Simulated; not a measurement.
**La2N2O: a trial structure relaxed**

The task: take a trial cell of La2N2O to zero force and stress, then test the end with a random kick.

Program: an electronic-structure code. Level of theory: DFT PBE, scalar-relativistic, plane waves, PAW. These are calculated values, not measurements.

## (1) The structure to begin with

Symmetry: P3m1, No. 156, trigonal system. Conventional cell: a = 4.072 Å, b = 4.072 Å, c = 6.616 Å, α = 90.00°, β = 90.00°, γ = 120.00°. La (site symmetry 3m) is surrounded by 6 N at 2.79 to 2.85 Å. La (site symmetry 3m) has 4 N at 2.52 to 2.59 Å as nearest neighbours. Around N (site symmetry 3m) lie 3 O at 2.50 Å and 4 La at 2.59 to 2.85 Å. N (site symmetry 3m) is surrounded by 6 La at 2.52 to 2.79 Å. O (site symmetry 3m) has 4 N at 2.50 to 2.65 Å as nearest neighbours.

Structure file:

```
CELL_PARAMETERS angstrom
4.07186 0.00000 0.00000
-2.03593 3.52633 0.00000
0.00000 0.00000 6.61603
ATOMIC_POSITIONS crystal
La 0.00000 0.00000 0.99478
La 0.66667 0.33333 0.63044
N 0.66667 0.33333 0.23830
N 0.33333 0.66667 0.76860
O 0.33333 0.66667 0.36788
```

The cell is invented: species swapped into a database cell of Mg2ZnAs2 (P3m1, No. 156), with La on the Mg sites, O on the Zn sites and N on the As sites. Its size is a rough estimate.

## (2) A first look at the guess

Contents of input.yaml:

```yaml
crystal:
  lattice:
    - [4.07185634, 0.0, 0.0]
    - [-2.03592817, 3.52633103, 0.0]
    - [0.0, 0.0, 6.61602622]
  atoms:
    - { symbol: La, position: [0.0, 0.0, 0.99477845] }
    - { symbol: La, position: [0.66666667, 0.33333333, 0.63044417] }
    - { symbol: "N", position: [0.66666667, 0.33333333, 0.23829956] }
    - { symbol: "N", position: [0.33333333, 0.66666667, 0.76859534] }
    - { symbol: O, position: [0.33333333, 0.66666667, 0.36788449] }
basis:
  ecutwfc: 420
kpoints:
  mp_grid: { grid: [6, 6, 4] }
hamiltonian:
  xc: pbe
scf:
  occupations: { method: gaussian, width: 0.1 }
  lower_state_search: "off"
output:
  forces: true
  stress: true
  eigenvalues: true
```

On the command line:

```sh
$ dft run input.yaml --threads 1 --pin off --max-ram 2560MiB --backend cpu --events-out ev --progress --plain --runs-dir out
```

Further runs follow: coarse relaxation; final relaxation; reference for the kick test; random kick, then relaxation.

Before running it: what results should come out? Wanted: conventional cell; volume; energy over the elements; gap on the mesh.

As calculated:

```
                                                              quantity                                                                       value
                                symmetry at the end (tolerance 0.02 Å)                                                  space group P3m1 (No. 156)
                                                     conventional cell  a = 4.021 Å, b = 4.021 Å, c = 6.401 Å, α = 90.00°, β = 90.00°, γ = 120.00°
                                                                volume                                                               17.93 Å³/atom
energy over the elements (uncorrected; H, N, O, F and Cl as molecules)                                                               -1.31 eV/atom
                                                       gap on the mesh                                                                     1.22 eV
```

What this shows: The space group P3m1 (No. 156) is kept, and the volume per atom shrinks by 5.6 % from the first guess. A negative formation energy is needed for stability but isn't enough; other structures and compounds were not set against it here. The kick test gives no clear verdict at this accuracy. Spin-orbit coupling is left out, which matters for the bands of La.

Wall time of the runs with 5 to 10 atoms in the input, where recorded: PBE single point (2 runs), 2.9 to 3.3 s each; PBE cell relaxation (3 runs), 44 to 80 s each. They ran on one thread of Intel Xeon 6975P-C (Granite Rapids). This isn't a like-for-like benchmark. The hosts were shared, so the times are rough. The program was a development build.
